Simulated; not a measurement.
**ZrP2: what a guessed cell relaxes into**

Where does this trial cell of ZrP2 go when cell and atoms are let free?

Computed with an electronic-structure code (DFT PBE, scalar-relativistic, plane waves, PAW, unless a step's input says otherwise).

## (1) The structure to begin with

It takes space group P6/mmm (No. 191, hexagonal). The conventional cell has a = 3.755 Å, b = 3.755 Å, c = 4.023 Å, α = 90.00°, β = 90.00°, γ = 120.00°. Zr (site symmetry 6/mmm) is surrounded by 12 P at 2.96 Å. P (site symmetry -6m2) has 3 P at 2.17 Å and 6 Zr at 2.96 Å as nearest neighbours.

Coordinates:

```
CELL_PARAMETERS angstrom
3.75542 0.00000 0.00000
-1.87771 3.25229 0.00000
0.00000 0.00000 4.02314
ATOMIC_POSITIONS crystal
Zr 0.00000 0.00000 0.00000
P 0.33333 0.66667 0.50000
P 0.66667 0.33333 0.50000
```

A structure generator made this guess: species swapped into a database cell of NbB2 (P6/mmm, No. 191), with Zr on the Nb sites and P on the B sites. Lengths come from tabulated atomic sizes and are only a guess.

## (2) The guess as it stands, on a coarse mesh

input.yaml

```yaml
crystal:
  lattice:
    - [3.7554199, 0.0, 0.0]
    - [-1.87770995, 3.25228904, 0.0]
    - [0.0, 0.0, 4.02314261]
  atoms:
    - { symbol: Zr, position: [0.0, 0.0, 0.0] }
    - { symbol: P, position: [0.33333333, 0.66666667, 0.5] }
    - { symbol: P, position: [0.66666667, 0.33333333, 0.5] }
basis:
  ecutwfc: 420
kpoints:
  mp_grid: { grid: [6, 6, 4] }
hamiltonian:
  xc: pbe
scf:
  occupations: { method: gaussian, width: 0.1 }
  lower_state_search: "off"
output:
  forces: true
  stress: true
  eigenvalues: true
```

The run is started by

```
$ dft run input.yaml --threads 1 --pin off --max-ram 2560MiB --backend cpu --events-out ev --progress --plain --runs-dir out
```

The log of the run, shortened:

```text
Warning: RAYON_NUM_THREADS=1 ignored (pool sized by the plan → 1); use --threads N
[...]
Pseudopotentials: kind: paw
Pseudopotential: Zr, paw, valence charge 12, recommended cutoff 420 eV (normal), Zr.paw
Pseudopotential: P, paw, valence charge 5, recommended cutoff 420 eV (normal), P.paw
Functional definition: PBE
[...]
Crystal: 3 atoms, lattice volume = 49.138 Å³
Basis set: ecut = 420 eV, 973 PW (Γ), exchange–correlation on 54×54×54 points (8 copies of the dense FFT grid, shifted against one another)
Bands: 15, of which v1, the nominal top of the filled ones, is band 11 counted from 1 (10 counted from 0)
Symmetry: 24 space group operations
Space group: P6/mmm (ITA 191), of the structure as read, at distance tolerance 3.7e-5 Å
[...]
SCF converged after 6 iterations
Free energy (F): -5695.241579 eV
[...]
E sigma→0 (E₀):  -5695.233840 eV
Entropy (-TS):   -0.015480 eV (-5.160 meV/atom)
Fermi energy:    14.176597 eV
[...]
--- Forces (eV/Å), atoms counted from 1 ---
  atom   1  Zr    -0.00000000    -0.00000000     0.00000000
  atom   2  P     -0.00000000    -0.00000000     0.00000000
  atom   3  P     -0.00000000     0.00000000    -0.00000000
[...]
--- Stress (GPa, compression-positive) ---
       18.690722       0.000000      -0.000000
        0.000000      18.690722       0.000000
       -0.000000       0.000000     -23.193436
  P = ⅓ Tr σ = 4.7293 GPa (47.293 kbar)
--- Band table (eV; the first three rows and the last of 21) ---
  k-point 0: bands = ["-35.8704", "-13.9173", "-13.8120", "-13.8120", "-2.1934", "8.1346", "8.1346", "8.7180", "10.0083", "10.9676", "13.4820", "13.4820", "14.8181", "14.8181", "15.3165"]
[...]
```

It took 0.95 s on 1 thread of Arm Neoverse V2, shared host; peak memory 0.29 GiB.

Read-out: pressure 4.7 GPa, largest force 0.00 eV/Å, gap on this mesh none (metal). A guess like this is first relaxed loosely on the coarse mesh.

[end of part 1 of 3]
